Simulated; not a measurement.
# LiAgF4: the cost of one run

Computed with an electronic-structure code (DFT PBE, scalar-relativistic, plane waves, PAW, unless a step's input says otherwise).

## (1) Starting point

Symmetry: C2/m, No. 12, monoclinic system. The conventional cell has a = 6.657 Å, b = 6.321 Å, c = 3.473 Å, α = 90.00°, β = 98.07°, γ = 90.00°. Li (site symmetry 2/m) is surrounded by 6 F at 1.91 to 2.13 Å. Around Ag (site symmetry 2/m) lie 4 F at 1.93 Å. F (site symmetry m) has 1 Li at 1.91 Å and 1 Ag at 1.93 Å as nearest neighbours. Around F (site symmetry 2) lie 1 Ag at 1.93 Å and 2 Li at 2.13 Å.

As a file:

```xyz
6
Lattice="3.3285 -3.1604 0.0000 3.3285 3.1604 0.0000 -0.4874 0.0000 3.4384" Properties=species:S:1:pos:R:3 pbc="T T T"
Li    0.0000    0.0000    0.0000
Ag    3.0847    0.0000    1.7192
F     4.2667    0.0000    3.2470
F     3.0847   -1.9306    1.7192
F     3.0847    1.9306    1.7192
F     1.9028    0.0000    0.1914
```

This is candidate A: structure listed in a database for this formula (C2/m, No. 12).

(A quick probe on a coarse mesh, which set the mesh and smearing, is not shown.)

## (3) Coarse relaxation (candidate A)

Contents of input.yaml:

```yaml
crystal:
  lattice:
    - [3.3284701801, -3.16038109, 0.0]
    - [3.3284701801, 3.16038109, 0.0]
    - [-0.4874465552, 0.0, 3.4383817014]
  atoms:
    - { symbol: Li, position: [0.0, 0.0, 0.0] }
    - { symbol: Ag, position: [0.5, 0.5, 0.5] }
    - { symbol: F, position: [0.71009114, 0.71009114, 0.94433532] }
    - { symbol: F, position: [0.80544489, 0.19455511, 0.5] }
    - { symbol: F, position: [0.19455511, 0.80544489, 0.5] }
    - { symbol: F, position: [0.28990886, 0.28990886, 0.05566468] }
basis:
  ecutwfc: 420
kpoints:
  mp_grid: { grid: [4, 4, 6] }
hamiltonian:
  xc: pbe
scf:
  occupations: { method: gaussian, width: 0.1 }
  lower_state_search: "off"
output:
  forces: true
  stress: true
  eigenvalues: true
relax:
  adjacent_minimum: "off"
  f_tol: 0.04
  max_steps: 70
  cell: { stress_tol: 0.4 }
```

Launch:

```console
> dft run input.yaml --threads 1 --pin off --max-ram 2560MiB --backend cpu --events-out ev --progress --plain --runs-dir out
```

What time and memory should one allow on 1 thread of Arm Neoverse V1, shared host?

About 41 s, with a peak of 0.38 GiB.
